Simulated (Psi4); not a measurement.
**CH2NOSi (SMILES O=C=N[SiH2]): a chain of runs**

We compute a geometry optimisation (UCAM-B3LYP/6-31G), then vibrational wavenumbers, then the energy (UMP2/cc-pVTZ) of CH2NOSi. 

The results are computed with Psi4 1.11.

## 1. The system as given

The species is CH2NOSi (6 atoms), typed as a doublet with charge 0. As SMILES, `O=C=N[SiH2]`. The shape is that of a PBE0-D4/def2-TZVP optimisation. The run starts from this shape.

Bond lengths: O1–C2 1.164 Å, C2–N3 1.195 Å, N3–Si4 1.706 Å, Si4–H5 1.486 Å, Si4–H6 1.486 Å. Angles: O1–C2–N3 178.3°, C2–N3–Si4 162.2°, N3–Si4–H5 108.6°, N3–Si4–H6 108.6°, H5–Si4–H6 111.4°.

## 2. A structure relaxation at UCAM-B3LYP/6-31G (density fitting) (run 1)

Input file calc.dat:

```
memory 1600 mb

molecule system {
  0 2
  O      1.089700    -2.025700     1.610400
  C      0.648500    -1.177800     0.945400
  N      0.216300    -0.284900     0.279200
  Si    -0.683300     0.591600    -0.875300
  H      0.261300     1.214200    -1.839100
  H     -1.490500     1.618700    -0.166800
}

set reference uks
set geom_maxiter 60

e, wfn = optimize("cam-b3lyp/6-31G", return_wfn=True)
print_variables()
```

Run with:

```console
psi4 calc.dat calc.out -n 1
```

calc.out:

```text
Psi4 1.11 release

gradient() will perform analytic gradient computation.

   => Loading Basis Set <=

    Name: 6-31G
    Role: ORBITAL
    Keyword: BASIS

         ---------------------------------------------------------
                                   SCF
                              UKS Reference
                        1 Threads,   1525 MiB Core
         ---------------------------------------------------------

  ==> Geometry <==

    Molecular point group: c1
    Full point group: C1

    Geometry (in Angstrom), charge = 0, multiplicity = 2:

[... 156 lines left out ...]
   @DF-UKS iter   5:  -458.56737095885654   -2.28381e-04   3.13685e-04 DIIS/ADIIS
[... 324 lines left out ...]
    Weights Tolerance      =       1.00E-15
[... 173 lines left out ...]
    Weights Tolerance      =       1.00E-15
[... 196 lines left out ...]
    VV10 Nonlocal Energy =                  0.0000000000000000
[... 262 lines left out ...]
    Nuclear Repulsion Energy =            127.4513652112637772
[... 252 lines left out ...]
   @S^2 Observed:                7.520144936E-01
[... 254 lines left out ...]
   @DF-UKS iter  10:  -458.57126885752899   -5.74119e-12   8.48704e-09 DIIS
[... 262 lines left out ...]
   @DF-UKS iter   6:  -458.57127288474339   -7.10997e-10   1.78237e-07 DIIS
[... 262 lines left out ...]
   @DF-UKS iter   3:  -458.57127319098663   -1.42603e-09   1.22000e-06 DIIS
[... 252 lines left out ...]
  "SCF TOTAL ENERGY"            =>    -458.571273192361
[... 5 lines left out ...]
  Array Variable Map:
  ----------------------------------------------------------------------------
  "CURRENT DIPOLE"              =>      -0.551151926542 ... -0.752952565782 1 by 3
  "CURRENT GRADIENT"            =>      -0.000003962794 ... 0.000006830240 6 by 3
  "DFT TOTAL GRADIENT"          =>      -0.000003962794 ... 0.000006830240 6 by 3
  "SCF DIPOLE"                  =>      -0.551151926542 ... -0.752952565782 1 by 3
  "SCF TOTAL ENERGIES"          =>    -458.571260751836 ... -458.571273192361 1 by 9
  "SCF TOTAL GRADIENT"          =>      -0.000003962794 ... 0.000006830240 6 by 3

    Psi4 run time: 0:00:52.37

[set-up sections that repeat, and orbital energies of the middle runs, are left out above]
```

The script printed:

```text
Optimizer: Optimization complete!
```

It took 54 s on 1 thread of Intel Xeon Platinum 8488C (Sapphire Rapids), shared host; peak memory 0.4 GiB.

The path in brief:

```tsv
step	energy from the first frame kept (eV)	largest force (eV/Å)
0	0.0000	2.9635
1	-0.0862	0.8290
2	-0.0951	0.2317
3	-0.0983	0.1795
4	-0.1027	0.1886
5	-0.1037	0.0494
6	-0.1038	0.0078
7	-0.1038	0.0038
```

After the run. Bond lengths: O1–C2 1.196 Å, C2–N3 1.198 Å, N3–Si4 1.752 Å, Si4–H5 1.500 Å, Si4–H6 1.500 Å. Angles: O1–C2–N3 179.5°, C2–N3–Si4 173.6°, N3–Si4–H5 108.3°, N3–Si4–H6 108.3°, H5–Si4–H6 112.3°.

## 3. Vibrational wavenumbers at UCAM-B3LYP/6-31G (density fitting) (run 2)

Input file ch2nosi.dat:

```
memory 1600 MB

molecule geom {
  0 2
  O      1.172221    -1.992736     1.689820
  C      0.657643    -1.197272     0.959713
  N      0.147416    -0.393390     0.232220
  Si    -0.702271     0.632584    -0.905127
  H      0.306681     1.250606    -1.826893
  H     -1.470690     1.660659    -0.129136
  symmetry c1
}

set reference uks
set t 298.15
set rotational_symmetry_number 1

energy_value, wavefunction = freq("cam-b3lyp/6-31G", return_wfn=True)
```

Run with:

```console
psi4 -n 1 ch2nosi.dat ch2nosi.out
```

ch2nosi.out (excerpt; [...] marks lines left out):

```text
[...]
   @S^2 Observed:                7.519923836E-01
[...]
   @DF-UKS iter   7:  -458.57127231453194   -3.94516e-06   1.09393e-05 DIIS
[...]
   @DF-UKS iter  10:  -458.57127245662537   -3.32255e-09   2.04155e-07 DIIS
[...]
  Total G, Gibbs energy at  298.15 [K]                                                 -458.57082780 [Eh]
[...]
```

Standard output:

```text
Warning: used thermodynamics relations inappropriate for low-frequency modes: ['124.8643' '147.3063' '573.2368' '575.3804' '577.5022']
```

It took 3.6 min on 1 thread of Intel Xeon Platinum 8488C (Sapphire Rapids), shared host; peak memory 0.39 GiB.

## 4. The energy at UMP2/cc-pVTZ (density fitting, density fitting for correlation) (run 3)

Input file ch2nosi.inp:

```
memory 1.6 GB

molecule geom {
  0 2
  O      1.172221    -1.992736     1.689820
  C      0.657643    -1.197272     0.959713
  N      0.147416    -0.393390     0.232220
  Si    -0.702271     0.632584    -0.905127
  H      0.306681     1.250606    -1.826893
  H     -1.470690     1.660659    -0.129136
}

set basis cc-pVTZ
set reference uhf
set freeze_core true

energy("mp2")
```

Run with:

```console
psi4 -n 1 ch2nosi.inp ch2nosi.out
```

ch2nosi.out:

```text
Psi4 1.11 release

    SCF Algorithm Type (re)set to DF.

   => Loading Basis Set <=

    Name: CC-PVTZ
    Role: ORBITAL
    Keyword: BASIS

         ---------------------------------------------------------
                                   SCF
                              UHF Reference
                        1 Threads,   1525 MiB Core
         ---------------------------------------------------------

  ==> Geometry <==

    Molecular point group: c1
    Full point group: C1

    Geometry (in Angstrom), charge = 0, multiplicity = 2:

[... 95 lines left out ...]
   @DF-UHF iter SAD:  -456.23511604162940   -4.56235e+02   0.00000e+00
[... 3 lines left out ...]
   @DF-UHF iter   4:  -457.35220770601705   -2.32521e-03   1.32477e-04 DIIS/ADIIS
[... 3 lines left out ...]
   @DF-UHF iter   8:  -457.35274954381134   -3.12397e-06   3.66224e-06 DIIS
[... 3 lines left out ...]
   @DF-UHF iter  12:  -457.35275056700522   -8.34427e-09   1.49751e-07 DIIS
[... 3 lines left out ...]
   @DF-UHF iter  16:  -457.35275056958369   -6.07656e-11   1.22297e-08 DIIS
[... 6 lines left out ...]
   @S^2 Expected:                7.500000000E-01
[... 43 lines left out ...]
    Final Occupation by Irrep:
[... 12 lines left out ...]
    Two-Electron Energy =                 298.4449600371155498
[... 26 lines left out ...]
 Dipole Z            :          1.5175339           -2.2284963           -0.7109624
[... 31 lines left out ...]
	-----------------------------------------------------------
	 ==================> DF-MP2 Energies <====================
	-----------------------------------------------------------
	 Reference Energy          =    -457.3527505695969353 [Eh]
	 Singles Energy            =      -0.0000000000000000 [Eh]
	 Same-Spin Energy          =      -0.1693816677972700 [Eh]
	 Opposite-Spin Energy      =      -0.5009575502358399 [Eh]
	 Correlation Energy        =      -0.6703392180331099 [Eh]
	 Total Energy              =    -458.0230897876300560 [Eh]
	-----------------------------------------------------------
	 ================> DF-SCS-MP2 Energies <==================
	-----------------------------------------------------------
	 SCS Same-Spin Scale       =       0.3333333333333333 [-]
	 SCS Opposite-Spin Scale   =       1.2000000000000000 [-]
	 SCS Same-Spin Energy      =      -0.0564605559324233 [Eh]
	 SCS Opposite-Spin Energy  =      -0.6011490602830079 [Eh]
	 SCS Correlation Energy    =      -0.6576096162154312 [Eh]
	 SCS Total Energy          =    -458.0103601858123739 [Eh]
	-----------------------------------------------------------

	total time  =          0 seconds =       0.00 minutes

    Psi4 run time: 0:00:04.79
```

Run time: 6.3 s. Hardware: 1 thread of Intel Xeon Platinum 8488C (Sapphire Rapids), shared host; peak memory 0.35 GiB.

## 5. What came out

```
                                                                          quantity             value
                                  run 1, UCAM-B3LYP/6-31G: total energy at the end     -458.57127 Eh
                                            run 1, UCAM-B3LYP/6-31G: dipole moment            3.01 D
                       run 1, UCAM-B3LYP/6-31G: HOMO energy (highest over α and β)          -7.69 eV
                        run 1, UCAM-B3LYP/6-31G: LUMO energy (lowest over α and β)          -2.19 eV
                                                     run 1, UCAM-B3LYP/6-31G: ⟨S²⟩             0.752
                               run 2, UCAM-B3LYP/6-31G: lowest harmonic wavenumber          125 cm⁻¹
                              run 2, UCAM-B3LYP/6-31G: highest harmonic wavenumber         2391 cm⁻¹
                                        run 2, UCAM-B3LYP/6-31G: zero-point energy       75.0 kJ/mol
run 2, UCAM-B3LYP/6-31G: ideal-gas entropy at 298.15 K (symmetry number 1 as used)  71.6 cal/(mol K)
                                                 run 3, UMP2/cc-pVTZ: total energy     -458.02309 Eh
   run 3, UMP2/cc-pVTZ: HOMO energy (Hartree–Fock orbitals) (highest over α and β)          -9.51 eV
    run 3, UMP2/cc-pVTZ: LUMO energy (Hartree–Fock orbitals) (lowest over α and β)           0.84 eV
                  run 3, UMP2/cc-pVTZ: correlation energy (8 core orbitals frozen)        -670.3 mEh
                                                         run 3, UMP2/cc-pVTZ: ⟨S²⟩             0.755
```

**Reading.** The optimisation (run 1, UCAM-B3LYP/6-31G) took 8 steps and changed the energy by -0.104 eV. All 12 modes are real, so the shape is a minimum at this level.
